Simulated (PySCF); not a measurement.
# B2H6O2Si: NMR shifts at several levels of theory, part 2 of 2

PySCF 2.14.0. Atoms count from 0. Earlier steps stand in the parts before.

## 9. NMR shieldings: PBE0/aug-cc-pVDZ

Job settings and geometry (Å):

```
{"job": {"kind": "nmr", "xc": "PBE0", "basis": "aug-cc-pVDZ", "pop": true}, "charge": 0, "multiplicity": 1}
B      2.416348     1.100884     0.570371
O      1.399995     0.495918    -0.045323
B      0.394740    -0.140895    -0.683346
O     -0.897551     0.081846    -0.350540
Si    -1.719806     1.049753     0.743565
H      2.913652     0.578107     1.544178
H      2.808857     2.162899     0.139328
H      0.660848    -0.921161    -1.564161
H     -0.810581     1.511790     1.833448
H     -2.825613     0.235603     1.315748
H     -2.273375     2.225848     0.015955
```

Level: GIAO PBE0/aug-cc-pVDZ NMR shielding, non-relativistic, gas phase.

The program printed:

```text
coarse grid: 9688 points
cycle   1  E = -492.9064023557  dE =  4.228e-01  |g| = 8.072e-01  |ddm| = 8.222e+00
cycle   2  E = -492.6860716693  dE =  2.203e-01  |g| = 1.333e+00  |ddm| = 2.940e+00
cycle   3  E = -493.0269963777  dE = -3.409e-01  |g| = 5.927e-02  |ddm| = 1.712e+00
cycle   4  E = -493.0278069588  dE = -8.106e-04  |g| = 2.602e-02  |ddm| = 2.170e-01
cycle   5  E = -493.0279741361  dE = -1.672e-04  |g| = 9.155e-03  |ddm| = 6.682e-02
cycle   6  E = -493.0279891030  dE = -1.497e-05  |g| = 2.328e-03  |ddm| = 1.398e-02
cycle   7  E = -493.0279901387  dE = -1.036e-06  |g| = 4.124e-04  |ddm| = 4.191e-03
final grid: 88992 points
cycle   8  E = -493.0393882161  dE = -1.992e-05  |g| = 5.844e-03  |ddm| = 9.958e-02
cycle   9  E = -493.0393811893  dE =  7.027e-06  |g| = 8.671e-03  |ddm| = 1.972e-02
cycle  10  E = -493.0393948358  dE = -1.365e-05  |g| = 5.386e-04  |ddm| = 1.119e-02
cycle  11  E = -493.0393949239  dE = -8.806e-08  |g| = 6.868e-05  |ddm| = 1.776e-03
cycle  12  E = -493.0393949243  dE = -4.001e-10  |g| = 5.916e-05  |ddm| = 1.742e-04
cycle  13  E = -493.0393949250  dE = -6.567e-10  |g| = 1.279e-05  |ddm| = 8.821e-05
converged SCF energy = -493.0393949250

GIAO shielding tensors (ppm)
atom      isotropic    diamagn.    paramagn.     s11        s22        s33       span
  0 B       69.183     232.688    -163.505     22.138     70.800    114.610     92.471
  1 O       68.764     355.015    -286.251    -38.563     53.291    191.563    230.126
  2 B       90.816     235.971    -145.155     74.729     91.991    105.727     30.998
  3 O      238.919     367.756    -128.837    154.707    223.716    338.333    183.627
  4 Si     450.954     886.922    -435.968    406.984    424.147    521.730    114.746
  5 H       25.660      30.376      -4.717     25.117     25.564     26.297      1.180
  6 H       25.672      29.002      -3.329     25.116     25.563     26.338      1.222
  7 H       26.568      30.004      -3.436     23.706     26.034     29.966      6.260
  8 H       26.066      29.498      -3.432     22.578     25.553     30.066      7.488
  9 H       26.317      27.788      -1.471     23.123     24.749     31.080      7.957
 10 H       26.306      27.293      -0.987     23.145     24.599     31.173      8.028
```

Run time: 14 s. Hardware: 1 thread of Arm Neoverse V2, shared host; peak memory 0.85 GiB.

This run: δ B0 41.0, B2 19.4, O1 267.1, O3 97.0, H5 5.73, H8 5.17 ppm (means over like atoms).

## 10. Shielding tensors: PBE0/IGLO-III

Settings changed since step 9:

```diff
@@ -1,2 +1,2 @@
-{"job": {"kind": "nmr", "xc": "PBE0", "basis": "aug-cc-pVDZ", "pop": true}, "charge": 0, "multiplicity": 1}
+{"job": {"kind": "nmr", "xc": "PBE0", "basis": "IGLO-III", "pop": true}, "charge": 0, "multiplicity": 1}
 B      2.416348     1.100884     0.570371
```

With the program's defaults for keys left out, this is: GIAO PBE0/IGLO-III NMR shielding, non-relativistic, gas phase.

The program printed:

```text
coarse grid: 9688 points
cycle   1  E = -492.9876459916  dE =  3.691e-01  |g| = 8.817e-01  |ddm| = 2.153e+00
cycle   2  E = -492.7470262070  dE =  2.406e-01  |g| = 1.441e+00  |ddm| = 9.052e-01
cycle   3  E = -493.1171721901  dE = -3.701e-01  |g| = 7.473e-02  |ddm| = 6.160e-01
cycle   4  E = -493.1182616258  dE = -1.089e-03  |g| = 2.854e-02  |ddm| = 5.548e-02
cycle   5  E = -493.1184334852  dE = -1.719e-04  |g| = 8.985e-03  |ddm| = 1.675e-02
cycle   6  E = -493.1184457263  dE = -1.224e-05  |g| = 3.402e-03  |ddm| = 3.926e-03
cycle   7  E = -493.1184476441  dE = -1.918e-06  |g| = 5.720e-04  |ddm| = 1.376e-03
final grid: 88992 points
cycle   8  E = -493.1272329339  dE = -7.179e-05  |g| = 6.324e-03  |ddm| = 5.715e-02
cycle   9  E = -493.1272258892  dE =  7.045e-06  |g| = 9.005e-03  |ddm| = 5.455e-03
cycle  10  E = -493.1272390409  dE = -1.315e-05  |g| = 7.187e-04  |ddm| = 3.147e-03
cycle  11  E = -493.1272391448  dE = -1.039e-07  |g| = 1.597e-04  |ddm| = 4.389e-04
cycle  12  E = -493.1272391489  dE = -4.064e-09  |g| = 1.103e-04  |ddm| = 1.158e-04
cycle  13  E = -493.1272391510  dE = -2.079e-09  |g| = 1.540e-05  |ddm| = 4.237e-05
cycle  14  E = -493.1272391510  dE = -4.275e-11  |g| = 1.719e-06  |ddm| = 7.633e-06
converged SCF energy = -493.1272391510

GIAO shielding tensors (ppm)
atom      isotropic    diamagn.    paramagn.     s11        s22        s33       span
  0 B       55.413     192.828    -137.415      4.241     57.294    104.704    100.463
  1 O       41.702     399.570    -357.868    -67.962     22.621    170.447    238.409
  2 B       79.087     195.546    -116.460     62.491     79.497     95.272     32.782
  3 O      218.219     382.680    -164.461    129.001    206.234    319.422    190.421
  4 Si     390.990     888.926    -497.936    348.395    368.085    456.489    108.094
  5 H       25.827      29.534      -3.706     25.252     25.726     26.504      1.251
  6 H       25.840      29.027      -3.188     25.241     25.726     26.552      1.312
  7 H       26.662      29.664      -3.002     23.862     26.120     30.005      6.143
  8 H       26.055      29.687      -3.632     22.805     25.499     29.862      7.058
  9 H       26.319      28.770      -2.451     23.434     24.722     30.801      7.367
 10 H       26.290      28.572      -2.282     23.467     24.524     30.880      7.413
```

It took 20 s on 1 thread of Arm Neoverse V2, shared host; peak memory 0.97 GiB.

Key values: δ B0 44.5, B2 20.9, O1 285.5, O3 109.0, H5 5.54, H8 5.15 ppm (means over like atoms).

## 11. Shielding tensors: PBE0/pcSseg-0

Settings changed since step 10:

```diff
@@ -1,2 +1,2 @@
-{"job": {"kind": "nmr", "xc": "PBE0", "basis": "IGLO-III", "pop": true}, "charge": 0, "multiplicity": 1}
+{"job": {"kind": "nmr", "xc": "PBE0", "basis": "pcSseg-0", "pop": true}, "charge": 0, "multiplicity": 1}
 B      2.416348     1.100884     0.570371
```

With the program's defaults for keys left out, this is: GIAO PBE0/pcSseg-0 NMR shielding, non-relativistic, gas phase.

The program printed:

```text
coarse grid: 9688 points
cycle   1  E = -492.1218087024  dE =  3.510e-01  |g| = 7.438e-01  |ddm| = 3.063e+00
cycle   2  E = -491.9697939666  dE =  1.520e-01  |g| = 1.171e+00  |ddm| = 1.654e+00
cycle   3  E = -492.2223965321  dE = -2.526e-01  |g| = 6.006e-02  |ddm| = 1.113e+00
cycle   4  E = -492.2231493492  dE = -7.528e-04  |g| = 3.370e-02  |ddm| = 1.085e-01
cycle   5  E = -492.2233500710  dE = -2.007e-04  |g| = 1.336e-02  |ddm| = 3.518e-02
cycle   6  E = -492.2233845274  dE = -3.446e-05  |g| = 6.748e-04  |ddm| = 1.110e-02
cycle   7  E = -492.2233846554  dE = -1.279e-07  |g| = 2.120e-04  |ddm| = 1.165e-03
final grid: 88992 points
cycle   8  E = -492.2218570024  dE = -1.274e-05  |g| = 2.526e-03  |ddm| = 1.219e-02
cycle   9  E = -492.2218563797  dE =  6.227e-07  |g| = 3.368e-03  |ddm| = 4.579e-03
cycle  10  E = -492.2218584529  dE = -2.073e-06  |g| = 3.657e-04  |ddm| = 2.670e-03
cycle  11  E = -492.2218584875  dE = -3.453e-08  |g| = 2.766e-05  |ddm| = 4.877e-04
cycle  12  E = -492.2218584877  dE = -2.441e-10  |g| = 1.213e-05  |ddm| = 5.806e-05
converged SCF energy = -492.2218584877

GIAO shielding tensors (ppm)
atom      isotropic    diamagn.    paramagn.     s11        s22        s33       span
  0 B       58.357     192.698    -134.340     -1.505     65.608    110.969    112.474
  1 O       47.287     410.859    -363.572    -83.976     34.064    191.774    275.750
  2 B       86.150     193.112    -106.962     63.418     90.805    104.228     40.810
  3 O      253.302     404.459    -151.157    130.245    233.150    396.512    266.267
  4 Si     418.679     877.296    -458.617    367.064    376.001    512.972    145.908
  5 H       26.194      29.121      -2.927     25.564     26.019     26.999      1.435
  6 H       26.190      28.711      -2.520     25.582     25.977     27.013      1.431
  7 H       27.034      29.235      -2.201     24.119     25.768     31.214      7.095
  8 H       27.304      29.508      -2.204     23.147     27.091     31.673      8.526
  9 H       27.352      28.642      -1.290     23.447     25.917     32.693      9.246
 10 H       27.382      28.564      -1.182     23.474     25.928     32.743      9.269
```

It took 3.4 s on 1 thread of Arm Neoverse V2, shared host; peak memory 0.45 GiB.

Key values: δ B0 46.5, B2 18.7, O1 290.6, O3 84.6, H5 6.64, H7 5.80 ppm (means over like atoms).

## 12. Run by run: NMR shifts

Shifts (ppm) of some atoms, chosen among heavy atoms and hydrogens apart, means over like atoms, with basis size and wall time:

| run | H5 | H7 | B0 | B2 | O1 | O3 | Si4 | functions | time |
| --- | --- | --- | --- | --- | --- | --- | --- | --- | --- |
| PBE0/6-31G* | 5.68 | 4.70 | 40.9 | 19.4 | 243.5 | 85.0 | -11.3 | 86 | 5.1 s |
| PBE0/6-311+G(2d,p) | 5.59 | 4.75 | 41.6 | 19.7 | 276.7 | 103.9 | -42.1 | 179 | 14 s |
| PBE0/def2-SVP | 5.47 | 4.47 | 43.3 | 21.6 | 268.9 | 104.4 | -45.8 | 104 | 6.2 s |
| PBE0/def2-TZVP | 5.60 | 4.77 | 42.3 | 19.7 | 284.0 | 112.4 | -44.5 | 197 | 16 s |
| PBE0/cc-pVDZ | 5.59 | 4.65 | 42.9 | 21.0 | 274.6 | 104.0 | -34.8 | 104 | 6.6 s |
| PBE0/cc-pVTZ | 5.46 | 4.64 | 41.7 | 19.5 | 282.3 | 109.2 | -36.8 | 238 | 22 s |
| PBE0/aug-cc-pVDZ | 5.73 | 4.83 | 41.0 | 19.4 | 267.1 | 97.0 | -34.2 | 173 | 14 s |
| PBE0/IGLO-III | 5.54 | 4.71 | 44.5 | 20.9 | 285.5 | 109.0 | -45.6 | 244 | 20 s |
| PBE0/pcSseg-0 | 6.64 | 5.80 | 46.5 | 18.7 | 290.6 | 84.6 | -70.2 | 61 | 3.4 s |

## 13. Summary of results

What follows sums up all 2 parts.

| quantity | value |
| --- | --- |
| point group | C1 |
| rotational constants (main isotopes) | 8.70, 2.19, 1.82 GHz |
| ¹H shifts against TMS (PBE0/6-31G*, means over atoms taken as alike) | 5.68, 5.27, 4.70 ppm |
| ¹¹B shifts against BF3·OEt2 (PBE0/6-31G*) | 40.9, 19.4 ppm |
| ¹⁷O shifts against H2O (PBE0/6-31G*) | 243.5, 85.0 ppm |
| ²⁹Si shifts against TMS (PBE0/6-31G*) | -11.3 ppm |
| range of the shift of Si4 | -70.2 to -11.3 ppm |

What this shows: Single values in the summary come from the first run of each kind that ended normally (PBE0/6-31G*), which need not be the best level. Over 8 steps the energy fell by 0.246 eV; of the close pairs, B2–O3 changed most, 1.294 to 1.353 Å. No frequency check was run at this level, so the end point may be a saddle. At PBE0/6-31G*: The widest tensor belongs to O1: span 217 ppm, with a paramagnetic part of -307 ppm. Across the 9 runs the shift of Si4 moves most, between -70.2 (PBE0/pcSseg-0) and -11.3 ppm (PBE0/6-31G*). Most of that comes from the computed reference, not from the atom's own shielding.
